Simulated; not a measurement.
# GeH5PS: rigid scan of one bond length from a Python script

How does the energy of GeH5PS change as one bond is stretched? A script is to give a rigid scan of one bond length; the system is GeH5PS. SMILES: [PH2][GeH2][SH].

All numbers are computed with the Python package of the program. Level of theory: MP2/def2-SVP.

## 1. The structure

Bond lengths: P1–Ge2 2.237 Å, Ge2–S3 2.228 Å, P1–H4 1.399 Å, P1–H5 1.485 Å, Ge2–H6 1.565 Å, Ge2–H7 1.573 Å, S3–H8 1.366 Å. Angles: P1–Ge2–S3 108.9°, P1–Ge2–H6 110.0°, P1–Ge2–H7 108.7°, S3–Ge2–H6 110.0°, S3–Ge2–H7 110.5°, H6–Ge2–H7 108.8°, Ge2–P1–H4 95.2°, Ge2–P1–H5 94.8°, H4–P1–H5 95.8°, Ge2–S3–H8 90.7°.

The script holds or builds the structure itself.

## 2. The script

File geh5ps_scan.py:

```python
"""Potential curve of GeH5PS along one bond."""

import warnings

import dft as az
import matplotlib.pyplot as plt
import numpy as np

GEOMETRY = """
P    -0.22280    0.68220   -1.56610
Ge    0.84630    0.06370    0.29920
S    -0.41500   -1.40520    1.40100
H    -0.54940   -0.61900   -1.96270
H    -1.51290    0.95930   -0.88410
H     1.12000    1.31520    1.19850
H     2.22300   -0.58430   -0.10090
H    -1.39710   -0.46890    1.55940
"""

warnings.simplefilter("ignore", az.DeckWarning)

molecule = az.Crystal.molecule()
for line in GEOMETRY.strip().splitlines():
    symbol, *xyz = line.split()
    molecule = molecule.atom(symbol, [float(v) for v in xyz])

symbols = [site.symbol for site in molecule.cartesian_sites]
start = np.array([site.position_ang for site in molecule.cartesian_sites])
axis = (start[7] - start[2]) / np.linalg.norm(start[7] - start[2])
moving = [7]
lengths, energies = [1.202, 1.257, 1.311, 1.366, 1.421, 1.475, 1.53, 1.612], []
for length in lengths:
    xyz = start.copy()
    xyz[moving] += (length - np.linalg.norm(start[7] - start[2])) * axis
    point = az.Crystal.molecule()
    for symbol, place in zip(symbols, xyz):
        point = point.atom(symbol, place.tolist())
    model = (
        point.calculation()
        .basis(gaussian="def2-SVP")
        .correlation("mp2")
    )
    r = model.run(threads=1).report
    energies.append(r["free_energy_ev"])
    print(f"r = {length:6.3f} A  E = {energies[-1]:.5f} eV  <S^2> = {abs(r['mean_field']['state']['spin_squared']):.3f}")

# quartic fit about the minimum
fit = np.polynomial.Polynomial.fit(lengths, np.array(energies) - min(energies), 4).convert()
roots = [r.real for r in fit.deriv().roots() if abs(r.imag) < 1e-9 and fit.deriv(2)(r.real) > 0]
r_e = min(roots, key=lambda r: abs(r - lengths[int(np.argmin(energies))]))
print(f"minimum of the fit at {r_e:.4f} A, force constant {fit.deriv(2)(r_e):.2f} eV/A^2")
plt.figure(figsize=(4.5, 3))
plt.plot(lengths, np.array(energies) - min(energies), "o-")
plt.xlabel("bond length (A)")
plt.ylabel("E - E(min) (eV)")
plt.tight_layout()
plt.savefig("scan.png", dpi=100)
```

## 3. What the engine is handed

The engine receives this input (first run):

```yaml
crystal:
  periodic: [false, false, false]
  atoms:
    - { symbol: P, position_ang: [-0.2228, 0.6822, -1.5661] }
    - { symbol: Ge, position_ang: [0.8463, 0.0637, 0.2992] }
    - { symbol: S, position_ang: [-0.415, -1.4052, 1.401] }
    - { symbol: H, position_ang: [-0.5494, -0.619, -1.9627] }
    - { symbol: H, position_ang: [-1.5129, 0.9593, -0.8841] }
    - { symbol: H, position_ang: [1.12, 1.3152, 1.1985] }
    - { symbol: H, position_ang: [2.223, -0.5843, -0.1009] }
    - { symbol: H, position_ang: [-1.2791180902857826, -0.5813798514055817, 1.540371047246989] }
basis:
  gaussian:
    orbitals: def2-SVP
correlation:
  method: mp2
```

## 4. Running it

On the command line:

```
> python geh5ps_scan.py
```

Log:

```text
r =  1.202 A  E = -76642.07633 eV  <S^2> = 0.000
r =  1.257 A  E = -76642.31238 eV  <S^2> = 0.000
r =  1.311 A  E = -76642.41594 eV  <S^2> = 0.000
r =  1.366 A  E = -76642.42207 eV  <S^2> = 0.000
r =  1.421 A  E = -76642.35259 eV  <S^2> = 0.000
r =  1.475 A  E = -76642.22956 eV  <S^2> = 0.000
r =  1.530 A  E = -76642.06341 eV  <S^2> = 0.000
r =  1.612 A  E = -76641.76414 eV  <S^2> = 0.000
minimum of the fit at 1.3417 A, force constant 28.49 eV/A^2
```

Run time: 11 s. Hardware: 1 thread of Arm Neoverse V2, shared host; peak memory 0.28 GiB.

## 5. What changed from run to run

The engine's inputs for some of the other runs:

Run 4, against run 1:

```diff
@@ -11 +11 @@
-    - { symbol: H, position_ang: [-1.2791180902857826, -0.5813798514055817, 1.540371047246989] }
+    - { symbol: H, position_ang: [-1.3970177298921624, -0.46897843346091883, 1.5593867308979925] }
```

Run 5, against run 1:

```diff
@@ -11 +11 @@
-    - { symbol: H, position_ang: [-1.2791180902857826, -0.5813798514055817, 1.540371047246989] }
+    - { symbol: H, position_ang: [-1.4365572431747897, -0.4312828359794771, 1.5657639418785119] }
```

Run 6, against run 1:

```diff
@@ -11 +11 @@
-    - { symbol: H, position_ang: [-1.2791180902857826, -0.5813798514055817, 1.540371047246989] }
+    - { symbol: H, position_ang: [-1.4753778562159146, -0.3942726129976979, 1.5720252035684765] }
```

Lines on the test bed's own set-up are left out of the output.

## 6. The engine's runs

From the records of these 8 runs:

| run | distance (Å) | energy from run 4 (eV) | iterations in all | CPU time (s) |
| --- | --- | --- | --- | --- |
| 1 | 1.20 | 0.3457 | 11 | 1.3 |
| 2 | 1.26 | 0.1097 | 11 | 1.2 |
| 3 | 1.31 | 0.0061 | 11 | 1.2 |
| 4 | 1.37 | 0.0000 | 11 | 1.2 |
| 5 | 1.42 | 0.0695 | 11 | 1.2 |
| 6 | 1.48 | 0.1925 | 11 | 1.2 |
| 7 | 1.53 | 0.3587 | 11 | 1.3 |
| 8 | 1.61 | 0.6579 | 11 | 1.3 |

## 7. Results

| quantity | value |
| --- | --- |
| bond length at the fit's minimum | 1.3417 Å |
| runs compared | 8 |
| range of energy | 0.658 eV |
| lowest point, distance (Å) | 1.37 |

**Reading.** The lowest point, at 1.37, lies inside the range. The ends stand 0.346 and 0.658 eV above it. What to keep in mind:
- The rest of the molecule is held rigid at a force-field or estimated start geometry, and the basis set is modest; single-reference methods fail as a bond breaks.
- The orbitals are restricted, so S² is zero by construction.
